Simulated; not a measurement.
AsH₅OSi, SMILES O[AsH][SiH3]: vertical energies of changing the electron count, run with the program's Python interface.

The script reads `ash5osi.xyz`:
```text
8

O    -1.32780    0.13530   -1.25250
As   -0.59780    1.15960    0.07770
Si    0.57070   -0.67300    0.82330
H    -1.77060    0.86170   -1.82570
H     0.58400    1.61020   -0.86400
H     1.64820   -0.21080    1.76830
H     1.25340   -1.35570   -0.30230
H    -0.26810   -1.58440    1.51940
```

Script `ash5osi.py`:
```python
'''Vertical ionisation energy of AsH5OSi.'''

import dft as az

BASIS_SET = 'def2-TZVP'
FUNCTIONAL = 'pbe0'
VDW = 'd3bj'


def total_energy(molecule, charge=0, unpaired=0):
    calc = (
        molecule.calculation()
        .basis(gaussian=BASIS_SET)
        .functional(FUNCTIONAL, dispersion=VDW)
    )
    if charge:
        calc = calc.charge(charge)
    if unpaired:
        calc = calc.spin('collinear', total=unpaired)
    return calc.run().report['free_energy_ev']

geometry = az.Crystal.molecule_from_extxyz('ash5osi.xyz')

# delta-SCF style differences, no relaxation
parent = total_energy(geometry, 0, 0)
cation = total_energy(geometry, 1, 1)
print(f'E(N)   = {parent:.5f} eV')
print(f'E(N-1) = {cation:.5f} eV  (1 unpaired)')
print(f'vertical ionisation energy {cation - parent:.3f} eV')
```

What does it cost to change the electron count at this fixed geometry?

At this unrelaxed geometry removing an electron costs 9.30 eV.

What the script printed:

```console
$ python ash5osi.py
E(N)   = -70835.45228 eV
E(N-1) = -70826.15601 eV  (1 unpaired)
vertical ionisation energy 9.296 eV
```

Reading the output:
- Total energies depend on the basis set; only differences at equal settings carry meaning.
- The geometry is a force-field or estimated start, not a minimum of this method, and the basis set is short of its limit. All parts are taken at fixed geometry, without zero-point energy. At an unrelaxed start these energies can be a whole eV from those at the minimum, and a small affinity can change sign.
- It ran for 20 s on 1 thread of Arm Neoverse V1 (shared host), peak memory 0.46 GiB.
